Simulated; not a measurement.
# Ti3Zn: the cost of one run

Program: an electronic-structure code. Level of theory: DFT PBE, scalar-relativistic, plane waves, PAW. These are calculated values, not measurements.

3 further runs of the same task are left out: 3 set aside as unsound or not needed.

## Step 1: The system as given

It takes space group Pm-3m (No. 221, cubic). The conventional cell has a = 4.019 Å, b = 4.019 Å, c = 4.019 Å, α = 90.00°, β = 90.00°, γ = 90.00°. Around Ti (site symmetry 4/mmm) lie 8 Ti at 2.84 Å and 4 Zn at 2.84 Å. Zn (site symmetry m-3m) is surrounded by 12 Ti at 2.84 Å.

Coordinates:

```cif
data_structure
_symmetry_space_group_name_H-M 'P 1'
_symmetry_Int_Tables_number 1
_cell_length_a 4.0192
_cell_length_b 4.0192
_cell_length_c 4.0192
_cell_angle_alpha 90.000
_cell_angle_beta 90.000
_cell_angle_gamma 90.000
_cell_volume 64.93
loop_
_atom_site_label
_atom_site_type_symbol
_atom_site_fract_x
_atom_site_fract_y
_atom_site_fract_z
_atom_site_occupancy
Ti1 Ti 0.00000 0.50000 0.50000 1
Ti2 Ti 0.50000 0.00000 0.50000 1
Ti3 Ti 0.50000 0.50000 0.00000 1
Zn1 Zn 0.00000 0.00000 0.00000 1
```

It goes back to an entry of the Materials Project, which need not be the stable form.

This cell was relaxed beforehand with the same method: volume 16.23 Å³/atom, gap on the mesh none (metal).

## Step 2: What is varied

The energy is mapped over volume and the cell's shape.

First coordinate, volume per atom: 5 values from 14.93 to 17.53 Å³. Second coordinate, length along [111] over the lengths across it, relative to the cubic cell: 5 values from 0.923 to 1.083.

Nothing else is relaxed (symmetry fixes all fractional coordinates). Energies count from the relaxed crystal. Points are written as (first, second).

## Step 3: The run at (15.58 Å³, 0.923)

input.yaml

```yaml
crystal:
  lattice:
    - [3.9677473869, -0.1045215699, -0.1045215699]
    - [-0.1045215699, 3.9677473869, -0.1045215699]
    - [-0.1045215699, -0.1045215699, 3.9677473869]
  atoms:
    - { symbol: Ti, position: [0.0, 0.5, 0.5] }
    - { symbol: Ti, position: [0.5, 0.0, 0.5] }
    - { symbol: Ti, position: [0.5, 0.5, 0.0] }
    - { symbol: Zn, position: [0.0, 0.0, 0.0] }
basis:
  ecutwfc: 520.0
kpoints:
  mp_grid: { grid: [12, 12, 12] }
hamiltonian:
  xc: pbe
scf:
  occupations: { method: gaussian, width: 0.15 }
output:
  forces: true
  stress: true
  eigenvalues: true
  write_density: true
  write_potential: true
  elf: true
  volumetric_format: npy
```

The run is started by

```
$ dft run input.yaml --threads 2 --pin off --max-ram 4096MiB --backend cpu --events-out ev --progress --plain --runs-dir out
```

**Question.** How long does this run take on 2 threads of Arm Neoverse N1, shared host, and how much memory does it need?

About 26 s, with a peak of 0.6 GiB.
